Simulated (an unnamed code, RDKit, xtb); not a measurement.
**C5H2N2O2: which of the isomers drawn lies lowest?**

A sample of isomers of C5H2N2O2 is drawn. Aim: find which of them has the lowest free energy at 298.15 K, then its properties. The sample is small against all isomers, and the most stable one of this formula need not be in it.

Plan: many cheap relaxations first (GFN2-xTB), then density-functional screening, relaxation at PBE-D3(BJ)/def2-SVP, vibrations (at GFN2-xTB) and a final energy. The numbers are computed, not measured.

## 1. Drawing up candidates

Isomers were taken from a list of plausible structures; this is a sample, not all of them. That gives 6 candidates.

```
label           SMILES     spin
 c260    N#Cc1ocnc1C=O  singlet
 c327  N#Cc1ncc(C=O)o1  singlet
 c385  N#Cc1nc(C=O)co1  singlet
 c518    N#Cc1ncoc1C=O  singlet
 c560  N#Cc1coc(C=O)n1  singlet
 c949  N#Cc1cnc(C=O)o1  singlet
```

Candidates are built by distance geometry, with a force field where one applies, in up to four conformers (letters a to d).

## 2. First filter: tight binding

All 11 starts are relaxed the same way. One of them, c260a (taken from a list of positional isomers, embedded by distance geometry and MMFF94), in full:

Contents of start.xyz:

```xyz
11
c260a
C      0.626130    -1.063744    -1.741220
C     -0.432667    -1.160486    -0.894997
C     -2.062511    -2.226772     0.081883
C     -1.104265    -0.348971     0.017584
C     -0.748857     1.034391     0.260330
N      1.556118    -0.948045    -2.451412
N     -2.150457    -1.001799     0.593595
O     -1.095146    -2.400237    -0.863589
O      0.180985     1.699294    -0.248566
H     -2.722973    -3.065741     0.265398
H     -1.415402     1.565811     0.997075
```

On the command line:

```sh
$ xtb start.xyz --gfn 2 --opt
```

Log, shortened:

```text
* xtb version 6.7.1
[...]
          :  # basis functions                  38          :
[...]
          :  # electrons                        44          :
[...]
          :  Hamiltonian                  GFN2-xTB          :
[...]
          :  net charge                          0          :
          :  unpaired electrons                  0          :
[...]
   *** convergence criteria satisfied after 13 iterations ***
[...]
   *** GEOMETRY OPTIMIZATION CONVERGED AFTER 9 ITERATIONS ***
[...]
   *** convergence criteria satisfied after 3 iterations ***
[...]
         ::                     SUMMARY                     ::
         :::::::::::::::::::::::::::::::::::::::::::::::::::::
         :: total energy             -25.626056648967 Eh    ::
         :: gradient norm              0.000660425839 Eh/a0 ::
         :: HOMO-LUMO gap              2.580843721893 eV    ::
         ::.................................................::
         :: SCC energy               -25.970298216294 Eh    ::
         :: -> isotropic ES            0.041570668241 Eh    ::
         :: -> anisotropic ES          0.006103121205 Eh    ::
         :: -> anisotropic XC          0.022982434465 Eh    ::
         :: -> dispersion             -0.008780257659 Eh    ::
         :: repulsion energy           0.344241567328 Eh    ::
         :: add. restraining           0.000000000000 Eh    ::
         :: total charge              -0.000000000000 e     ::
         :::::::::::::::::::::::::::::::::::::::::::::::::::::
[...]
        22        2.0000           -0.4322300             -11.7616 (HOMO)
        23                         -0.3373858              -9.1807 (LUMO)
[...]
     #   Z          covCN         q      C6AA      α(0)
     1   6 C        1.893     0.121    28.145     8.568
     2   6 C        3.115     0.141    24.792     8.156
     3   6 C        3.200     0.188    23.504     7.901
     4   6 C        3.156     0.051    26.553     8.426
     5   6 C        2.760     0.208    23.587     7.953
     6   7 N        0.911    -0.157    24.399     7.144
     7   7 N        1.887    -0.234    26.985     7.701
     8   8 O        1.729    -0.155    16.638     5.508
     9   8 O        0.857    -0.300    19.789     5.964
    10   1 H        0.926     0.083     1.950     2.183
    11   1 H        0.923     0.055     2.259     2.351
[...]
     #   Z sym  total        # sym  WBO       # sym  WBO       # sym  WBO
 ---------------------------------------------------------------------------
     1   6 C    3.958 --     6 N    2.809     2 C    1.104
     2   6 C    3.915 --     4 C    1.431     8 O    1.116     1 C    1.104
                             3 C    0.102
     3   6 C    3.921 --     7 N    1.619     8 O    1.160    10 H    0.956
                             2 C    0.102
     4   6 C    3.974 --     2 C    1.431     7 N    1.251     5 C    1.052
     5   6 C    3.927 --     9 O    1.895     4 C    1.052    11 H    0.929
     6   7 N    3.025 --     1 C    2.809
     7   7 N    3.058 --     3 C    1.619     4 C    1.251
     8   8 O    2.489 --     3 C    1.160     2 C    1.116
     9   8 O    2.104 --     5 C    1.895
    10   1 H    0.991 --     3 C    0.956
    11   1 H    0.997 --     5 C    0.929
[...]
molecular dipole:
                 x           y           z       tot (Debye)
 q only:       -0.980      -0.807       0.491
   full:       -1.350      -1.182       0.649       4.850
molecular quadrupole (traceless):
[...]
          | TOTAL ENERGY              -25.626056648967 Eh   |
          | GRADIENT NORM               0.000660425839 Eh/α |
          | HOMO-LUMO GAP               2.580843721893 eV   |
           -------------------------------------------------
[...]
```

## 3. Distinct minima at GFN2-xTB

11 of the 11 relaxations converged. 11 distinct structures remain:

```
label  start     SMILES after     spin  energy (kcal/mol)
c518a  drawn    N#Cc1ncoc1C=O  singlet                0.0
c260a  drawn    N#Cc1ocnc1C=O  singlet                0.1
c518b  drawn    N#Cc1ncoc1C=O  singlet                0.6
c385a  drawn  N#Cc1nc(C=O)co1  singlet                1.4
c327a  drawn  N#Cc1ncc(C=O)o1  singlet                1.4
c560a  drawn  N#Cc1coc(C=O)n1  singlet                1.8
c949a  drawn  N#Cc1cnc(C=O)o1  singlet                2.0
c260b  drawn    N#Cc1ocnc1C=O  singlet                2.7
c949b  drawn  N#Cc1cnc(C=O)o1  singlet                2.9
c327b  drawn  N#Cc1ncc(C=O)o1  singlet                3.1
c560b  drawn  N#Cc1coc(C=O)n1  singlet                3.2
```

## 4. Single points on the low minima

A choice of the minima (the low ones first, few conformers of a pattern, up to a cap) and the lowest that fell apart get a single point at r2SCAN-D4/def2-SVP on the tight-binding geometry, and one at HF/STO-3G for comparison. Some singlets are also tried as triplets at the same geometry (label ending in t). The first, c518a:

Contents of input.yaml:

```yaml
basis:
  gaussian: {orbitals: def2-SVP}
crystal:
  periodic: [false, false, false]
  atoms:
    - {symbol: C, position_ang: [-1.666099, 0.355164, -1.954637]}
    - {symbol: C, position_ang: [-1.411758, -0.666835, -1.018967]}
    - {symbol: C, position_ang: [-1.564617, -2.517723, -0.024053]}
    - {symbol: C, position_ang: [-0.492323, -0.671016, 0.022453]}
    - {symbol: C, position_ang: [0.469871, 0.316209, 0.488722]}
    - {symbol: "N", position_ang: [-1.878185, 1.176013, -2.722908]}
    - {symbol: N, position_ang: [-2.072622, -1.860667, -1.014119]}
    - {symbol: O, position_ang: [-0.613548, -1.869663, 0.643337]}
    - {symbol: O, position_ang: [0.631377, 1.397909, -0.007704]}
    - {symbol: H, position_ang: [-1.847500, -3.505572, 0.282291]}
    - {symbol: H, position_ang: [1.049142, -0.034761, 1.362342]}
magnetization: {spin_polarized: false}
hamiltonian: {xc: {name: r2SCAN}, dispersion: d4}
scf: {lower_state_search: "off"}
output: {orbitals: {seedname: orbitals}}
```

On the command line:

```sh
$ dft run input.yaml --threads 2 --pin off --max-ram 5220MiB --events-out events.jsonl --progress --plain --runs-dir runs
```

Log, shortened:

```text
Warning: RAYON_NUM_THREADS=2 ignored (pool sized by the plan → 2); use --threads N
Functional definition: r2SCAN
  name "r2SCAN"
[...]
1536 factors; their error is unknown
[...]
mean field -12273.72072136 eV, -451.0509170834 hartree, gradient 3.6e-6 eV, S^2 0.000000; 0 other end points of the search recorded, 0 dependent functions left out
reference -12273.72072891 eV, -451.0509173607 hartree; 31, 31 occupied and 105, 105 virtual orbitals, 1536 factors
Total energy: -12273.80317906 eV, -451.0539473480 hartree
Checks for a lower state left out: stability, starts, cluster_reference, orbital_swaps, neighbouring_geometries, increment
```

It took 8.8 s on 2 threads of Intel Xeon at 2.50GHz (Skylake/Cascade Lake), shared host; peak memory 0.18 GiB.

Relative energies in kcal/mol, each column from its lowest structure that stays in one piece:

```
 label           SMILES     spin  GFN2-xTB  HF/STO-3G  r2SCAN-D4/def2-SVP
 c518b    N#Cc1ncoc1C=O  singlet       0.6        0.8                 0.0
 c518a    N#Cc1ncoc1C=O  singlet       0.0        0.5                 0.1
 c560a  N#Cc1coc(C=O)n1  singlet       1.8        0.0                 0.6
 c260a    N#Cc1ocnc1C=O  singlet       0.1        1.1                 0.7
 c949a  N#Cc1cnc(C=O)o1  singlet       2.0        2.0                 1.4
 c327a  N#Cc1ncc(C=O)o1  singlet       1.4        2.7                 2.2
 c385a  N#Cc1nc(C=O)co1  singlet       1.4        1.7                 2.3
 c260b    N#Cc1ocnc1C=O  singlet       2.7        2.8                 2.6
 c560b  N#Cc1coc(C=O)n1  singlet       3.2        1.0                 2.8
 c949b  N#Cc1cnc(C=O)o1  singlet       2.9        2.7                 2.9
 c327b  N#Cc1ncc(C=O)o1  singlet       3.1        3.6                 3.2
c518bt    N#Cc1ncoc1C=O  triplet         –          –                65.0
c560at  N#Cc1coc(C=O)n1  triplet         –          –                68.7
```

## 5. Relaxing the best candidates

6 candidates are relaxed at PBE-D3(BJ)/def2-SVP (chosen among the lowest in one piece, one conformer a pattern). The first, c518b:

Contents of input.yaml:

```yaml
crystal:
  periodic: [false, false, false]
  atoms:
    - symbol: C
      position_ang: [0.493252, -1.133318, 1.512986]
    - symbol: C
      position_ang: [0.231620, -0.736515, 0.188005]
    - symbol: C
      position_ang: [-0.612824, -0.693812, -1.739152]
    - symbol: C
      position_ang: [0.816983, 0.310002, -0.515375]
    - symbol: C
      position_ang: [1.835634, 1.272409, -0.112192]
    - symbol: N
      position_ang: [0.721670, -1.437793, 2.592488]
    - symbol: N
      position_ang: [-0.673501, -1.350410, -0.625667]
    - symbol: O
      position_ang: [0.254694, 0.310391, -1.744702]
    - symbol: O
      position_ang: [2.275398, 2.146583, -0.806766]
    - symbol: H
      position_ang: [-1.193480, -0.899312, -2.616938]
    - symbol: H
      position_ang: [2.169160, 1.105473, 0.929449]
basis:
  gaussian: {orbitals: def2-SVP}
hamiltonian: {xc: pbe, dispersion: d3bj}
scf: {lower_state_search: off}
relax: {f_tol: 0.006}
```

On the command line:

```sh
$ dft run input.yaml --threads 2 --pin off --max-ram 5220MiB --events-out events.jsonl --progress --plain --runs-dir runs
```

Log, shortened:

```text
Warning: RAYON_NUM_THREADS=2 ignored (pool sized by the plan → 2); use --threads N
[...]
Functional definition: PBE
  name "PBE"
[...]
1536 factors; their error is unknown
[...]
mean field -12266.84830685 eV, -450.7983605083 hartree, gradient 3.1e-6 eV, S^2 0.000000; 0 other end points of the search recorded, 0 dependent functions left out
[...]
reference -12266.84833460 eV, -450.7983615279 hartree; 31, 31 occupied and 105, 105 virtual orbitals, 1536 factors
relax step   1: F+E_penalty+E_count = -12267.13534399 eV  Δ(F+E_penalty+E_count) = +0.000e0 eV  max|allowed force component| = 3.379e0 eV/Å  Δτ_max = 0.0000 Å  (23 SCF iters, accepted)
[...]
relax step   3: F+E_penalty+E_count = -12267.27902018 eV  Δ(F+E_penalty+E_count) = -1.209e-2 eV  max|allowed force component| = 2.140e-1 eV/Å  Δτ_max = 0.0189 Å  (24 SCF iters, accepted)
[...]
Atom 2 at    -0.624890    -0.704930    -1.743156 Å, force     0.000028     0.000563    -0.001247 eV/Å
Atom 3 at     0.821865     0.305051    -0.495153 Å, force     0.002001     0.001948     0.001132 eV/Å
Atom 4 at     1.846292     1.288238    -0.119517 Å, force    -0.000669    -0.000836    -0.000105 eV/Å
Atom 5 at     0.713916    -1.475203     2.643844 Å, force    -0.000174    -0.000027    -0.000389 eV/Å
Atom 6 at    -0.697183    -1.377549    -0.626101 Å, force    -0.000458    -0.000745     0.000798 eV/Å
Atom 7 at     0.264502     0.319747    -1.741477 Å, force    -0.000415    -0.000501     0.000006 eV/Å
Atom 8 at     2.263601     2.160026    -0.860767 Å, force     0.000109     0.000480    -0.000320 eV/Å
Atom 9 at    -1.189705    -0.867542    -2.669481 Å, force    -0.000106    -0.000454     0.000436 eV/Å
Atom 10 at     2.212669     1.152882     0.938910 Å, force     0.000422     0.000121     0.000310 eV/Å
Dipole moment:    -0.252426    -0.005528    -0.541045 e Å
Checks for a lower state left out: stability, starts, cluster_reference, orbital_swaps, neighbouring_geometries, increment
```

Run time: 48 s. Hardware: 2 threads of Intel Xeon at 2.50GHz (Skylake/Cascade Lake), shared host; peak memory 0.18 GiB.

Energy change by step (eV): 0.0000, -0.1316, -0.1437, -0.1440, -0.1463, -0.1461, -0.1466, -0.1466, -0.1466.

After the run. Bond lengths: C1–C2 1.425 Å, C2–C4 1.396 Å, C4–C5 1.469 Å, C1–N6 1.173 Å, C2–N7 1.386 Å, C3–N7 1.306 Å, C3–O8 1.357 Å, C4–O8 1.365 Å, C5–O9 1.218 Å, C3–H10 1.097 Å, C5–H11 1.128 Å. Some angles: C1–C2–C4 127.2°, C1–C2–N7 123.3°, C4–C2–N7 109.4°, C2–C1–N6 178.8°, C2–C4–C5 132.7°, C2–C4–O8 106.6°, C5–C4–O8 120.7°, C4–C5–O9 124.2°, C2–N7–C3 103.8°, N7–C3–O8 115.1°.

## 6. After refinement

```
label     spin  r2SCAN-D4/def2-SVP (kcal/mol)  PBE-D3(BJ)/def2-SVP, relaxed (kcal/mol)  time
c518b  singlet                            0.0                                      0.0  48 s
c260a  singlet                            0.7                                      0.3  49 s
c560a  singlet                            0.6                                      0.9  51 s
c949a  singlet                            1.4                                      1.2  60 s
c327a  singlet                            2.2                                      2.0  58 s
c385a  singlet                            2.3                                      2.1  45 s
```

c518b: Bond lengths: C1–C2 1.425 Å, C2–C4 1.396 Å, C4–C5 1.469 Å, C1–N6 1.173 Å, C2–N7 1.386 Å, C3–N7 1.306 Å, C3–O8 1.357 Å, C4–O8 1.365 Å, C5–O9 1.218 Å, C3–H10 1.097 Å, C5–H11 1.128 Å. Some angles: C1–C2–C4 127.2°, C1–C2–N7 123.3°, C4–C2–N7 109.4°, C2–C1–N6 178.8°, C2–C4–C5 132.7°, C2–C4–O8 106.6°, C5–C4–O8 120.7°, C4–C5–O9 124.2°, C2–N7–C3 103.8°, N7–C3–O8 115.1°.

c260a: Bond lengths: C1–C2 1.414 Å, C2–C4 1.394 Å, C4–C5 1.479 Å, C1–N6 1.175 Å, C3–N7 1.302 Å, C4–N7 1.384 Å, C2–O8 1.370 Å, C3–O8 1.364 Å, C5–O9 1.218 Å, C3–H10 1.097 Å, C5–H11 1.128 Å. Some angles: C1–C2–C4 133.6°, C1–C2–O8 119.0°, C4–C2–O8 107.3°, C2–C1–N6 179.7°, C2–C4–C5 128.1°, C2–C4–N7 108.6°, C5–C4–N7 123.3°, C4–C5–O9 123.3°, C3–N7–C4 104.8°, N7–C3–O8 114.6°.

c560a: Bond lengths: C1–C2 1.427 Å, C2–C3 1.390 Å, C4–C5 1.480 Å, C1–N6 1.173 Å, C2–N7 1.384 Å, C4–N7 1.312 Å, C3–O8 1.347 Å, C4–O8 1.374 Å, C5–O9 1.215 Å, C3–H10 1.095 Å, C5–H11 1.126 Å. Some angles: C1–C2–C3 127.6°, C1–C2–N7 123.6°, C3–C2–N7 108.8°, C2–C1–N6 178.9°, C2–C3–O8 107.9°, C4–C5–O9 124.0°, C5–C4–N7 126.9°, C5–C4–O8 119.4°, N7–C4–O8 113.7°, C2–N7–C4 104.5°.

c949a: Bond lengths: C1–C2 1.415 Å, C2–C3 1.392 Å, C4–C5 1.480 Å, C1–N6 1.175 Å, C3–N7 1.367 Å, C4–N7 1.319 Å, C5–O8 1.215 Å, C2–O9 1.367 Å, C4–O9 1.363 Å, C3–H10 1.097 Å, C5–H11 1.127 Å. Some angles: C1–C2–C3 133.0°, C1–C2–O9 119.2°, C3–C2–O9 107.8°, C2–C1–N6 177.9°, C2–C3–N7 108.7°, C4–C5–O8 124.1°, C5–C4–N7 126.6°, C5–C4–O9 119.5°, N7–C4–O9 113.9°, C3–N7–C4 105.1°.

## 7. Harmonic analysis of the finalists

The lowest few go on as finalists. In this search the thermal terms come from GFN2-xTB at its own nearest minimum. The first, c518b:

Contents of start.xyz:

```xyz
11
c518b
C      0.483394    -1.157689     1.537950
C      0.224144    -0.749332     0.197084
C     -0.624890    -0.704930    -1.743156
C      0.821865     0.305051    -0.495153
C      1.846292     1.288238    -0.119517
N      0.713916    -1.475203     2.643844
N     -0.697183    -1.377549    -0.626101
O      0.264502     0.319747    -1.741477
O      2.263601     2.160026    -0.860767
H     -1.189705    -0.867542    -2.669481
H      2.212669     1.152882     0.938910
```

On the command line:

```sh
$ xtb start.xyz --gfn 2 --ohess tight
```

Log, shortened:

```text
* xtb version 6.7.1
[...]
          :  # basis functions                  38          :
[...]
          :  # electrons                        44          :
[...]
          :  Hamiltonian                  GFN2-xTB          :
[...]
          :  net charge                          0          :
          :  unpaired electrons                  0          :
[...]
   *** convergence criteria satisfied after 12 iterations ***
[...]
   *** GEOMETRY OPTIMIZATION CONVERGED AFTER 9 ITERATIONS ***
[...]
   *** convergence criteria satisfied after 3 iterations ***
[...]
         ::                     SUMMARY                     ::
         :::::::::::::::::::::::::::::::::::::::::::::::::::::
         :: total energy             -25.625277586216 Eh    ::
         :: gradient norm              0.000408752452 Eh/a0 ::
         :: HOMO-LUMO gap              2.631193910212 eV    ::
         ::.................................................::
         :: SCC energy               -25.969308701891 Eh    ::
         :: -> isotropic ES            0.040359979397 Eh    ::
         :: -> anisotropic ES          0.007573815284 Eh    ::
         :: -> anisotropic XC          0.022592394366 Eh    ::
         :: -> dispersion             -0.008658783907 Eh    ::
         :: repulsion energy           0.344031115675 Eh    ::
         :: add. restraining           0.000000000000 Eh    ::
         :: total charge              -0.000000000000 e     ::
         :::::::::::::::::::::::::::::::::::::::::::::::::::::
[...]
        22        2.0000           -0.4402779             -11.9806 (HOMO)
        23                         -0.3435833              -9.3494 (LUMO)
[...]
molecular dipole:
                 x           y           z       tot (Debye)
 q only:       -0.486      -0.327      -0.442
   full:       -0.498      -0.077      -0.943       2.716
molecular quadrupole (traceless):
[...]
          | TOTAL ENERGY              -25.625277586222 Eh   |
          | TOTAL ENTHALPY            -25.552822983909 Eh   |
          | TOTAL FREE ENERGY         -25.593822699722 Eh   |
          | GRADIENT NORM               0.000408536650 Eh/α |
[...]
```

## 8. Thermal terms of the finalists

As xtb prints them, at 298.15 K, with its own treatment of low modes:

```
label           SMILES     spin  lowest mode (cm⁻¹)  zero-point (kcal/mol)  G − E (kcal/mol)
c518b    N#Cc1ncoc1C=O  singlet                 106                   40.2              19.7
c260a    N#Cc1ocnc1C=O  singlet                  93                   40.2              19.7
c560a  N#Cc1coc(C=O)n1  singlet                  80                   40.1              19.7
c949a  N#Cc1cnc(C=O)o1  singlet                 111                   40.1              19.7
c327a  N#Cc1ncc(C=O)o1  singlet                  87                   40.1              19.7
c385a  N#Cc1nc(C=O)co1  singlet                  82                   40.1              19.7
```

## 9. The final energy

Single points at CCSD(T)/def2-SVP + MP2/def2-TZVPP - MP2/def2-SVP on the refined geometries decide the order.

c518b, CCSD(T)/def2-SVP:

Contents of input.yaml:

```yaml
crystal:
  periodic: [false, false, false]
  atoms:
    - {symbol: C, position_ang: [0.483394, -1.157689, 1.537950]}
    - {symbol: C, position_ang: [0.224144, -0.749332, 0.197084]}
    - {symbol: C, position_ang: [-0.624890, -0.704930, -1.743156]}
    - {symbol: C, position_ang: [0.821865, 0.305051, -0.495153]}
    - {symbol: C, position_ang: [1.846292, 1.288238, -0.119517]}
    - {symbol: N, position_ang: [0.713916, -1.475203, 2.643844]}
    - {symbol: "N", position_ang: [-0.697183, -1.377549, -0.626101]}
    - {symbol: O, position_ang: [0.264502, 0.319747, -1.741477]}
    - {symbol: O, position_ang: [2.263601, 2.160026, -0.860767]}
    - {symbol: H, position_ang: [-1.189705, -0.867542, -2.669481]}
    - {symbol: H, position_ang: [2.212669, 1.152882, 0.938910]}
basis:
  gaussian: {orbitals: def2-SVP}
correlation: {method: ccsd_t, frozen_orbitals: {O: 1, "N": 1, C: 1, H: 0}}
```

On the command line:

```sh
$ dft run input.yaml --threads 2 --pin off --max-ram 5220MiB --events-out events.jsonl --progress --plain --runs-dir runs
```

Log, shortened:

```text
Warning: RAYON_NUM_THREADS=2 ignored (pool sized by the plan → 2); use --threads N
Functional definition: HF
  name "HF"
[...]
1382 factors; integrals over basis functions are off by at most 1.0e-3 eV
[...]
mean field -12210.29890147 eV, -448.7202081913 hartree, gradient 1.5e-6 eV, S^2 0.000000; 1 other end points of the search recorded, 0 dependent functions left out; unrestricted orbitals would lower it
9 core orbitals not correlated: weight in the atoms' cores, before any rotation towards them, 1.000 or more for the frozen orbitals, at most 0.000 for the correlated occupied ones
reference -12210.29890147 eV, -448.7202081913 hartree; 22, 22 occupied and 105, 105 virtual orbitals, 1382 factors
second order -35.69809433 eV of doubles, -0.00000000 eV of singles
cycle   1  -34.67608190 eV  change     1.0e0 eV  update   1.7e-1
[...]
cycle  10  -36.12124794 eV  change   -4.1e-5 eV  update   3.4e-5
perturbative correction -1.58058270 eV, -0.0580853430 hartree
Total energy: -12248.00073212 eV, -450.1057249124 hartree
```

Wall time 99 s (2 threads of Intel Xeon at 2.50GHz (Skylake/Cascade Lake), shared host); peak memory 1.1 GiB.

(Continued in part 2 of 2.)
